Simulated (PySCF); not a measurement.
# Ways to converge the SCF of Tl²⁺

The same problem is solved with other solver options, one edit a run.

Method: method and basis as typed in the scripts; program: PySCF 2.14.0.

2 further runs of the same task are left out: 2 for a known fault of the program.

### 1 The atom

Tl²⁺: 1 atom, charge 2, spin multiplicity 2.

### 2 Base script

The input, input.py:

```python
from pyscf import gto, scf, mp

mol = gto.M(
    atom='Tl 0 0 0',
    basis='jorge-dzp',
    charge=2,
    spin=1,
    symmetry=True,
    verbose=4,
)
mf = scf.UHF(mol)
mf.kernel()
mp.MP2(mf).kernel()
mf.dip_moment()
print('orbital energies (hartree):', [e[max(0, n-3):n+3].round(4) for e, n in zip(mf.mo_energy, mol.nelec)])
```

Command:

```
python input.py
```

Its log is not repeated here.

Base result: E(SCF) = -18910.457858 Eh, 8 cycles, E(MP2) − E(SCF) = -0.37837 Eh, ⟨S²⟩ = 0.750.

No relativity is included for the heavy element.

### 3 Damping 0.2

Variant 1 changes damping: none → 0.2.

Edit input.py of step 2 so:

```diff
@@ -11,2 +11,3 @@
 mf = scf.UHF(mol)
+mf.damp = 0.2
 mf.kernel()
```

Command:

```
python input.py
```

The log of the run, shortened:

```text
[lines on the frontier levels of each cycle are left out]
PySCF version 2.14.0

[INPUT] verbose = 4
[INPUT] num. atoms = 1
[INPUT] num. electrons = 79
[INPUT] charge = 2
[INPUT] spin (= nelec alpha-beta = 2S) = 1
[INPUT] symmetry True subgroup None
[INPUT] Mole.unit = angstrom
[INPUT] Symbol           X                Y                Z      unit          X                Y                Z       unit  Magmom
[INPUT]  1 Tl     0.000000000000   0.000000000000   0.000000000000 AA    0.000000000000   0.000000000000   0.000000000000 Bohr   0.0

nuclear repulsion = 0
point group symmetry = SO3
symmetry origin: [0. 0. 0.]
symmetry axis x: [1. 0. 0.]
symmetry axis y: [0. 1. 0.]
symmetry axis z: [0. 0. 1.]
num. orbitals of irrep s+0 = 8
num. orbitals of irrep p-1 = 7
num. orbitals of irrep p+0 = 7
num. orbitals of irrep p+1 = 7
num. orbitals of irrep d-2 = 4
num. orbitals of irrep d-1 = 4
num. orbitals of irrep d+0 = 4
num. orbitals of irrep d+1 = 4
num. orbitals of irrep d+2 = 4
num. orbitals of irrep f-3 = 2
num. orbitals of irrep f-2 = 2
num. orbitals of irrep f-1 = 2
num. orbitals of irrep f+0 = 2
num. orbitals of irrep f+1 = 2
num. orbitals of irrep f+2 = 2
num. orbitals of irrep f+3 = 2
number of shells = 21
number of NR pGTOs = 148
number of NR cGTOs = 63
basis = jorge-dzp
ecp = {}

******** <class 'pyscf.scf.uhf_symm.SymAdaptedUHF'> ********
method = SymAdaptedUHF
initial guess = minao
damping factor = 0.2
level_shift factor = 0
DIIS = <class 'pyscf.scf.diis.CDIIS'>
diis_start_cycle = 1
diis_space = 8
diis_damp = 0
SCF conv_tol = 1e-09
SCF conv_tol_grad = None
SCF max_cycles = 50
direct_scf = True
direct_scf_tol = 1e-13
number electrons alpha = 40  beta = 39
Freeze 0 electrons in irreps []
    79 free electrons in irreps s+0 p-1 p+0 p+1 d-2 d-1 d+0 d+1 d+2 f-3 f-2 f-1 f+0 f+1 f+2 f+3
Set gradient conv threshold to 3.16228e-05
init E= -18102.8375688061

cycle= 1 E= -18910.3203723327  delta_E= -807  |g|= 4.03  |ddm|= 4.25
cycle= 2 E= -18910.4435051382  delta_E= -0.123  |g|=  0.5  |ddm|= 0.614
cycle= 3 E= -18910.4563078016  delta_E= -0.0128  |g|= 0.175  |ddm|= 0.282
cycle= 4 E= -18910.4578549226  delta_E= -0.00155  |g|= 0.00221  |ddm|= 0.0481
cycle= 5 E= -18910.4578580428  delta_E= -3.12e-06  |g|= 0.000592  |ddm|= 0.0106
cycle= 6 E= -18910.457858373  delta_E= -3.3e-07  |g|= 0.000138  |ddm|= 0.00471
cycle= 7 E= -18910.4578583822  delta_E= -9.18e-09  |g|= 3.41e-06  |ddm|= 0.000746
cycle= 8 E= -18910.4578583821  delta_E= 2.91e-11  |g|= 4.41e-07  |ddm|= 2.13e-05
Extra cycle  E= -18910.4578583822  delta_E= -1.82e-11  |g|= 1.27e-07  |ddm|= 3.67e-06
converged SCF energy = -18910.4578583822  <S^2> = 0.75034282  2S+1 = 2.0003428

******** <class 'pyscf.mp.ump2.UMP2'> ********
nocc = (np.int64(40), np.int64(39)), nmo = (63, 63)
E(UMP2) = -18910.8362306201  E_corr = -0.378372237924634
E(SCS-UMP2) = -18910.799339766  E_corr = -0.341481383823773
E_corr(same-spin) = -0.129883040406679
E_corr(oppo-spin) = -0.248489197517956

WARN: System has nonzero charge 2; the dipole moment is origin-dependent.
Location of origin: [0. 0. 0.]

Dipole moment(X, Y, Z, Debye):  0.00000,  0.00000,  0.00000
orbital energies (hartree): [array([-1.5414, -1.5414, -0.9014, -0.4427, -0.4427, -0.4427]), array([-1.5322, -1.5322, -1.5322, -0.5644, -0.3823, -0.3823])]
```

It took 2.2 s on 1 thread, shared host.

This run: E(SCF) = -18910.457858 Eh (no change), 8 cycles, E(MP2) − E(SCF) = -0.37837 Eh, ⟨S²⟩ = 0.750.


### 4 Second-order solver on

Variant 2 changes second-order solver: off → on.

Edit input.py of step 2 so:

```diff
@@ -11,2 +11,3 @@
 mf = scf.UHF(mol)
+mf = mf.newton()
 mf.kernel()
```

Command:

```
python input.py
```

The log of the run, shortened:

```text
[... 42 set-up lines left out, the same as in an earlier log ...]
******** <class 'pyscf.soscf.newton_ah.SecondOrderSymAdaptedUHF'> ********
method = SecondOrderSymAdaptedUHF
[... 1 set-up line left out, the same as in an earlier log ...]
damping factor = 0
[... 11 set-up lines left out, the same as in an earlier log ...]
******** <class 'pyscf.scf.uhf_symm.SymAdaptedUHF'> Newton solver flags ********
SCF tol = 1e-09
conv_tol_grad = None
max. SCF cycles = 50
[... 2 set-up lines left out, the same as in an earlier log ...]
max_cycle_inner = 12
max_stepsize = 0.05
ah_start_tol = 1e+09
ah_level_shift = 0
ah_conv_tol = 1e-12
ah_lindep = 1e-14
ah_start_cycle = 1
ah_max_cycle = 40
ah_grad_trust_region = 2.5
kf_interval = 4
kf_trust_region = 5
canonicalization = True
Set conv_tol_grad to 3.16228e-05
[... 1 set-up line left out, the same as in an earlier log ...]
[... 1 set-up line left out, the same as in an earlier log ...]
[... 1 set-up line left out, the same as in an earlier log ...]
[... 1 set-up line left out, the same as in an earlier log ...]
Initial guess E= -18910.3203723327  |g|= 4.0269
macro= 0  E= -18910.4578582067  delta_E= -0.137486  |g|= 0.115647  3 KF 9 JK
macro= 1  E= -18910.4578583822  delta_E= -1.75452e-07  |g|= 7.02805e-05  2 KF 7 JK
macro= 2  E= -18910.4578583821  delta_E= 4.00178e-11  |g|= 6.03896e-07  1 KF 2 JK
Canonicalize SCF orbitals
macro X = 3  E=-18910.4578583821  |g|= 6.03896e-07  total 7 KF 22 JK
converged SCF energy = -18910.4578583821  <S^2> = 0.75034283  2S+1 = 2.0003428

******** <class 'pyscf.mp.ump2.UMP2'> ********
nocc = (np.int64(40), np.int64(39)), nmo = (63, 63)
E(UMP2) = -18910.8362306191  E_corr = -0.37837223700841
E(SCS-UMP2) = -18910.7993397647  E_corr = -0.341481382540681
E_corr(same-spin) = -0.129883040618552
E_corr(oppo-spin) = -0.248489196389858

WARN: System has nonzero charge 2; the dipole moment is origin-dependent.
Location of origin: [0. 0. 0.]

Dipole moment(X, Y, Z, Debye):  0.00000,  0.00000,  0.00000
orbital energies (hartree): [array([-1.5414, -1.5414, -0.9014, -0.4427, -0.4427, -0.4427]), array([-1.5322, -1.5322, -1.5322, -0.5644, -0.3823, -0.3823])]
```

It took 2.3 s on 1 thread, shared host.

This run: E(SCF) = -18910.457858 Eh (no change), 3 macro-iterations, E(MP2) − E(SCF) = -0.37837 Eh, ⟨S²⟩ = 0.750.

### 5 Level shift 0.3 hartree

Variant 3 changes level shift: none → 0.3 hartree.

Edit input.py of step 2 so:

```diff
@@ -11,2 +11,3 @@
 mf = scf.UHF(mol)
+mf.level_shift = 0.3
 mf.kernel()
```

Command:

```
python input.py
```

The log of the run, shortened:

```text
[lines on the frontier levels of each cycle are left out]
[... 44 set-up lines left out, the same as in an earlier log ...]
level_shift factor = 0.3
[... 13 set-up lines left out, the same as in an earlier log ...]
init E= -18102.8375688061

cycle= 1 E= -18910.3365961617  delta_E= -807  |g|= 3.96  |ddm|= 4.23
cycle= 2 E= -18910.4498344946  delta_E= -0.113  |g|= 0.427  |ddm|= 0.544
cycle= 3 E= -18910.4572298568  delta_E= -0.0074  |g|= 0.129  |ddm|= 0.148
cycle= 4 E= -18910.4578521474  delta_E= -0.000622  |g|= 0.00464  |ddm|= 0.0258
cycle= 5 E= -18910.4578575227  delta_E= -5.38e-06  |g|= 0.000999  |ddm|= 0.00678
cycle= 6 E= -18910.457858211  delta_E= -6.88e-07  |g|= 0.00037  |ddm|= 0.00455
cycle= 7 E= -18910.4578583614  delta_E= -1.5e-07  |g|= 0.000103  |ddm|= 0.00259
cycle= 8 E= -18910.4578583792  delta_E= -1.77e-08  |g|= 3.95e-05  |ddm|= 0.000991
cycle= 9 E= -18910.4578583819  delta_E= -2.79e-09  |g|= 1.17e-05  |ddm|= 0.000424
cycle= 10 E= -18910.4578583822  delta_E= -2.26e-10  |g|= 3.5e-06  |ddm|= 0.000127
Extra cycle  E= -18910.4578583822  delta_E= -1.09e-11  |g|= 1.34e-06  |ddm|= 3.72e-05
converged SCF energy = -18910.4578583822  <S^2> = 0.75034282  2S+1 = 2.0003428

******** <class 'pyscf.mp.ump2.UMP2'> ********
nocc = (np.int64(40), np.int64(39)), nmo = (63, 63)
E(UMP2) = -18910.8362305972  E_corr = -0.378372215063587
E(SCS-UMP2) = -18910.7993397424  E_corr = -0.341481360180498
E_corr(same-spin) = -0.129883036033623
E_corr(oppo-spin) = -0.248489179029964

WARN: System has nonzero charge 2; the dipole moment is origin-dependent.
Location of origin: [0. 0. 0.]

Dipole moment(X, Y, Z, Debye):  0.00000,  0.00000,  0.00000
orbital energies (hartree): [array([-1.5414, -1.5414, -0.9014, -0.4427, -0.4427, -0.4427]), array([-1.5322, -1.5322, -1.5322, -0.5644, -0.3823, -0.3823])]
```

Run time: 2.3 s. Hardware: 1 thread, shared host.

This run: E(SCF) = -18910.457858 Eh (no change), 10 cycles, E(MP2) − E(SCF) = -0.37837 Eh, ⟨S²⟩ = 0.750.

### 6 Convergence threshold 1e-05 hartree

Variant 4 changes convergence threshold: default → 1e-05 hartree.

Edit input.py of step 2 so:

```diff
@@ -11,2 +11,3 @@
 mf = scf.UHF(mol)
+mf.conv_tol = 1e-05
 mf.kernel()
```

Command:

```
python input.py
```

The log of the run, shortened:

```text
[lines on the frontier levels of each cycle are left out]
[... 49 set-up lines left out, the same as in an earlier log ...]
SCF conv_tol = 1e-05
[... 7 set-up lines left out, the same as in an earlier log ...]
Set gradient conv threshold to 0.00316228
init E= -18102.8375688061

cycle= 1 E= -18910.3203723327  delta_E= -807  |g|= 4.03  |ddm|= 4.25
cycle= 2 E= -18910.4435051382  delta_E= -0.123  |g|=  0.5  |ddm|= 0.614
cycle= 3 E= -18910.4563078016  delta_E= -0.0128  |g|= 0.175  |ddm|= 0.282
cycle= 4 E= -18910.4578549226  delta_E= -0.00155  |g|= 0.00221  |ddm|= 0.0481
cycle= 5 E= -18910.4578580428  delta_E= -3.12e-06  |g|= 0.000592  |ddm|= 0.0106
Extra cycle  E= -18910.4578583464  delta_E= -3.04e-07  |g|= 0.000219  |ddm|= 0.00377
converged SCF energy = -18910.4578583464  <S^2> = 0.75033889  2S+1 = 2.0003389

******** <class 'pyscf.mp.ump2.UMP2'> ********
nocc = (np.int64(40), np.int64(39)), nmo = (63, 63)
E(UMP2) = -18910.836228334  E_corr = -0.378369987565254
E(SCS-UMP2) = -18910.7993375506  E_corr = -0.341479204160754
E_corr(same-spin) = -0.12988243952025
E_corr(oppo-spin) = -0.248487548045003

WARN: System has nonzero charge 2; the dipole moment is origin-dependent.
Location of origin: [0. 0. 0.]

Dipole moment(X, Y, Z, Debye):  0.00000,  0.00000,  0.00000
orbital energies (hartree): [array([-1.5415, -1.5415, -0.9014, -0.4428, -0.4428, -0.4428]), array([-1.5323, -1.5323, -1.5323, -0.5645, -0.3823, -0.3823])]
```

Run time: 2.1 s. Hardware: 1 thread, shared host.

Outcome: E(SCF) = -18910.457858 Eh (no change), 5 cycles, E(MP2) − E(SCF) = -0.37837 Eh, ⟨S²⟩ = 0.750.

### 7 Side by side

```tsv
run	E(SCF) (hartree)	from base (eV)	cycles	gap, α spin (eV)	after the SCF
base	-18910.457858	0	8	12.48	MP2 correlation -10.296 eV
damping 0.2	-18910.457858	0.0000	8	12.48	MP2 correlation -10.296 eV
second-order solver on	-18910.457858	0.0000	3 macro	12.48	MP2 correlation -10.296 eV
level shift 0.3 hartree	-18910.457858	0.0000	10	12.48	MP2 correlation -10.296 eV
convergence threshold 1e-05 hartree	-18910.457858	0.0000	5	12.48	MP2 correlation -10.296 eV
```

Wall time on 1 thread, shared host, start-up included: base 2.2 s; damping 0.2 2.2 s; second-order solver on 2.3 s; level shift 0.3 hartree 2.3 s; convergence threshold 1e-05 hartree 2.1 s.

Distance from each run's final energy (log10 hartree) by cycle:

```tsv
run	cycle 1	cycle 2	cycle 3	cycle 5	cycle 8	cycle 12
base	-0.9	-1.8	-2.8	-6.5	-10.0	done
damping 0.2	-0.9	-1.8	-2.8	-6.5	-10.0	done
second-order solver on	-6.8	-10.0	< -11	done	done	done
level shift 0.3 hartree	-0.9	-2.1	-3.2	-6.1	-8.5	done
convergence threshold 1e-05 hartree	-0.9	-1.8	-2.8	-6.5	done	done
```

In words: No change of the SCF energy comes from damping 0.2 or second-order solver on or level shift 0.3 hartree or convergence threshold 1e-05 hartree. With damping 0.2, level shift 0.3 hartree the path hardly changes: 8 to 10 cycles against 8. The cycles with damping 0.2 repeat those of the base digit for digit, so the setting never acted.
